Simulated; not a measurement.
# One shape, several levels: GeH2O2 (SMILES [OH][Ge][OH])

We compute a comparison of 6 runs (B3LYP/6-31G*, B2PLYP/def2-SVPD, PBE/def2-SVPD, wB97M-V/def2-SVPD, RPA@PBE0/def2-SVPD, CCSD(T)/def2-SVPD) of GeH2O2. 

The results are computed with an electronic-structure code.

51 further runs of the same task are left out: 51 set aside as unsound or not needed.

### 1 The structure to begin with

The species is GeH2O2 (5 atoms), meant as a singlet with charge 0. SMILES: `[OH][Ge][OH]`. One bond was lengthened or shortened from a relaxed shape.

Bond lengths: O1–Ge2 1.790 Å, Ge2–O3 1.790 Å, O1–H4 0.961 Å, O3–H5 1.105 Å. Angles: O1–Ge2–O3 102.4°, Ge2–O1–H4 118.8°, Ge2–O3–H5 118.8°.

### 2 A single-point energy at B3LYP/6-31G(d) (Cartesian functions) (run 1)

Contents of job.yaml:

```yaml
crystal:
  periodic: [false, false, false]
  atoms:
    - symbol: O
      position_ang: [-1.353672, -0.197801, -0.272710]
    - symbol: Ge
      position_ang: [-0.329072, -0.994101, 0.959990]
    - symbol: O
      position_ang: [1.269228, -0.240601, 0.674890]
    - symbol: H
      position_ang: [-0.953572, 0.452499, -0.856810]
    - symbol: H
      position_ang: [1.366400, 0.513200, -0.127900]
basis:
  gaussian:
    orbitals: "6-31G*"
hamiltonian:
  xc: {name: B3LYP}
accuracy: high
output: {orbitals: {seedname: orbitals}}
```

Run with:

```bash
$ dft run job.yaml --threads 1 --pin off --max-ram 3480MiB --events-out events.jsonl --progress --plain --runs-dir runs
```

What it wrote:

```text
Warning: RAYON_NUM_THREADS=1 ignored (pool sized by the plan → 1); use --threads N
Functional definition: B3LYP
  name "B3LYP"
  parameter a0 = 0.2
  parameter ax = 0.72
  parameter ac = 0.81
  exchange = (1 - a0 - ax)*slater_x + ax*b88_x + a0*exact_x
  correlation = (1 - ac)*vwn_rpa_c + ac*lyp_c
1313 factors; integrals over basis functions are off by at most 3.6e-9 eV
mean field evaluation 1: about -60629.4830 eV, gradient 7.4e1 eV
mean field evaluation 2: about -60598.3404 eV, gradient 1.4e2 eV
mean field evaluation 4: about -60638.8133 eV, gradient 7.2e0 eV
mean field evaluation 8: about -60638.9737 eV, gradient 6.6e-1 eV
mean field evaluation 16: about -60638.9745 eV, gradient 1.7e-5 eV
mean field -60638.97452417 eV, -2228.4412111902 hartree, gradient 2.4e-8 eV, S^2 0.000000; 0 other end points of the search recorded, 0 dependent functions left out
reference -60638.97455489 eV, -2228.4412123189 hartree; 25, 25 occupied and 44, 44 virtual orbitals, 1313 factors
Total energy: -60638.97455489 eV, -2228.4412123189 hartree
```

Run time: 2.5 s. Hardware: 1 thread of Intel Xeon 6975P-C (Granite Rapids), shared host; peak memory 0.21 GiB.

### 3 The energy at B2PLYP/def2-SVPD (run 2)

Contents of in.yaml:

```yaml
basis:
  gaussian: {orbitals: def2-SVPD}
crystal:
  periodic: [false, false, false]
  atoms:
    - {symbol: O, position_ang: [-1.353672, -0.197801, -0.272710]}
    - {symbol: Ge, position_ang: [-0.329072, -0.994101, 0.959990]}
    - {symbol: O, position_ang: [1.269228, -0.240601, 0.674890]}
    - {symbol: H, position_ang: [-0.953572, 0.452499, -0.856810]}
    - {symbol: H, position_ang: [1.366400, 0.513200, -0.127900]}
output: {orbitals: {seedname: orbitals}}
correlation: {frozen_orbitals: {Ge: 9, H: 0, O: 1}}
hamiltonian: {xc: {name: B2PLYP}}
accuracy: high
```

Run with:

```bash
$ dft run in.yaml --threads 1 --pin off --max-ram 3480MiB --events-out events.jsonl --progress --plain --runs-dir runs
```

What it wrote:

```text
Warning: RAYON_NUM_THREADS=1 ignored (pool sized by the plan → 1); use --threads N
Functional definition: B2PLYP
  name "B2PLYP"
  parameter a = 0.53
  parameter c = 0.27
  exchange = (1 - a)*b88_x + a*exact_x
  correlation = (1 - c)*lyp_c + c*(mp2_os + mp2_ss)
1921 factors; integrals over basis functions are off by at most 4.4e-9 eV
mean field evaluation 1: about -60609.3458 eV, gradient 6.4e1 eV
mean field evaluation 2: about -60609.4591 eV, gradient 6.4e1 eV
mean field evaluation 4: about -60616.8156 eV, gradient 3.6e0 eV
mean field evaluation 8: about -60616.8654 eV, gradient 6.5e-1 eV
mean field evaluation 16: about -60616.8664 eV, gradient 5.2e-5 eV
mean field -60616.86635415 eV, -2227.6287509273 hartree, gradient 3.9e-8 eV, S^2 0.000000; 0 other end points of the search recorded, 0 dependent functions left out
11 core orbitals not correlated: weight in the atoms' cores, before any rotation towards them, 1.000 or more for the frozen orbitals, at most 0.000 for the correlated occupied ones
reference -60616.86637497 eV, -2227.6287516922 hartree; 14, 14 occupied and 75, 75 virtual orbitals, 1921 factors
second order -21.05069217 eV of doubles, -0.00000000 eV of singles
Total energy: -60622.55006185 eV, -2227.8376233328 hartree
```

It took 6 s on 1 thread of Intel Xeon 6975P-C (Granite Rapids), shared host; peak memory 0.34 GiB.

Runs 3 to 4 aren't shown in full; the table further down has their settings and results.

### 4 The energy at RPA@PBE0/def2-SVPD (run 5)

Contents of job.yaml:

```yaml
crystal:
  periodic: [false, false, false]
  atoms:
    - {symbol: O, position_ang: [-1.353672, -0.197801, -0.272710]}
    - {symbol: Ge, position_ang: [-0.329072, -0.994101, 0.959990]}
    - {symbol: O, position_ang: [1.269228, -0.240601, 0.674890]}
    - {symbol: H, position_ang: [-0.953572, 0.452499, -0.856810]}
    - {symbol: H, position_ang: [1.366400, 0.513200, -0.127900]}
basis:
  gaussian: {orbitals: def2-SVPD}
hamiltonian: {xc: pbe0}
correlation: {method: rpa, frozen_orbitals: {Ge: 9, H: 0, O: 1}}
accuracy: high
```

Run with:

```bash
$ dft run job.yaml --threads 1 --pin off --max-ram 3480MiB --events-out events.jsonl --progress --plain --runs-dir runs
```

What it wrote:

```text
Warning: RAYON_NUM_THREADS=1 ignored (pool sized by the plan → 1); use --threads N
Functional definition: PBE0
  name "PBE0"
  parameter a = 0.25
  parameter kappa = 0.804
  parameter beta = 0.06672455060314922
  exchange = (1 - a)*pbe_x(kappa = kappa, mu = beta*pi^2/3) + a*exact_x
  correlation = pbe_c(beta = beta)
1921 factors; integrals over basis functions are off by at most 4.4e-9 eV
mean field evaluation 1: about -60614.7739 eV, gradient 7.3e1 eV
mean field evaluation 2: about -60614.8365 eV, gradient 7.3e1 eV
mean field evaluation 4: about -60624.2495 eV, gradient 7.5e0 eV
mean field evaluation 8: about -60624.3937 eV, gradient 2.9e-1 eV
mean field evaluation 16: about -60624.4049 eV, gradient 7.3e-6 eV
mean field -60624.40486832 eV, -2227.9057862133 hartree, gradient 2.6e-8 eV, S^2 0.000000; 0 other end points of the search recorded, 0 dependent functions left out
11 core orbitals not correlated: weight in the atoms' cores, before any rotation towards them, 1.000 or more for the frozen orbitals, at most 0.000 for the correlated occupied ones
reference -60569.55856994 eV, -2225.8902219238 hartree; 14, 14 occupied and 75, 75 virtual orbitals, 1921 factors
Total energy: -60592.22373875 eV, -2226.7231515147 hartree
```

Wall time 6.6 s (1 thread of Intel Xeon 6975P-C (Granite Rapids), shared host); peak memory 0.41 GiB.

### 5 A single-point energy at CCSD(T)/def2-SVPD (run 6)

Contents of run.yaml:

```yaml
crystal:
  periodic: [false, false, false]
  atoms:
    - {symbol: O, position_ang: [-1.353672, -0.197801, -0.272710]}
    - {symbol: Ge, position_ang: [-0.329072, -0.994101, 0.959990]}
    - {symbol: O, position_ang: [1.269228, -0.240601, 0.674890]}
    - {symbol: H, position_ang: [-0.953572, 0.452499, -0.856810]}
    - {symbol: H, position_ang: [1.366400, 0.513200, -0.127900]}
basis:
  gaussian: {orbitals: def2-SVPD}
correlation: {method: ccsd_t, frozen_orbitals: {Ge: 9, H: 0, O: 1}}
accuracy: high
scf: {omitted_lower_state_checks: [cluster_reference, increment]}
```

Run with:

```bash
$ dft run run.yaml --threads 1 --pin off --max-ram 3480MiB --events-out events.jsonl --progress --plain --runs-dir runs
```

What it wrote:

```text
Warning: RAYON_NUM_THREADS=1 ignored (pool sized by the plan → 1); use --threads N
[... 11 lines left out ...]
11 core orbitals not correlated: weight in the atoms' cores, before any rotation towards them, 1.000 or more for the frozen orbitals, at most 0.000 for the correlated occupied ones
[... 25 lines left out ...]
Total energy: -60587.88514783 eV, -2226.5637112393 hartree
Checks for a lower state left out: cluster_reference, increment
```

Wall time 19 s (1 thread of Intel Xeon 6975P-C (Granite Rapids), shared host); peak memory 0.67 GiB.

### 6 The series

```csv
run,level,Cartesian functions,frozen core orbitals,energy (Eh),HOMO energy (eV),LUMO energy (eV),HOMO–LUMO gap (eV),wall time
1,B3LYP/6-31G* (Cartesian functions),yes,–,-2228.441212,-7.60,-1.54,6.06,2.5 s
2,B2PLYP/def2-SVPD,no,11,-2227.837623,-8.97,-0.51,8.46,6 s
3,PBE/def2-SVPD,no,–,-2227.866810,-6.91,-2.41,4.50,3.3 s
4,wB97M-V/def2-SVPD,no,–,-2228.175620,-10.26,0.37,10.63,23 s
5,RPA@PBE0/def2-SVPD,no,11,-2226.723152,–,–,–,6.6 s
6,CCSD(T)/def2-SVPD,no,11,-2226.563711,–,–,–,19 s
```

### 7 Outcome

| quantity | value |
| --- | --- |
| run 6: total energy | -2226.56371 Eh |
| run 6: correlation energy (11 core orbitals frozen) | -649.5 mEh |
| run 6: (T) correction | -20.58 mEh |
| run 6: T1 diagnostic | 0.017 |

What this shows: Over runs 1, 2, 3, 4 the HOMO–LUMO gap runs from 4.50 eV (PBE/def2-SVPD) to 10.63 eV (wB97M-V/def2-SVPD). Totals of different functionals can't be ranked against each other. All runs together took 60 s, the longest 23 s.
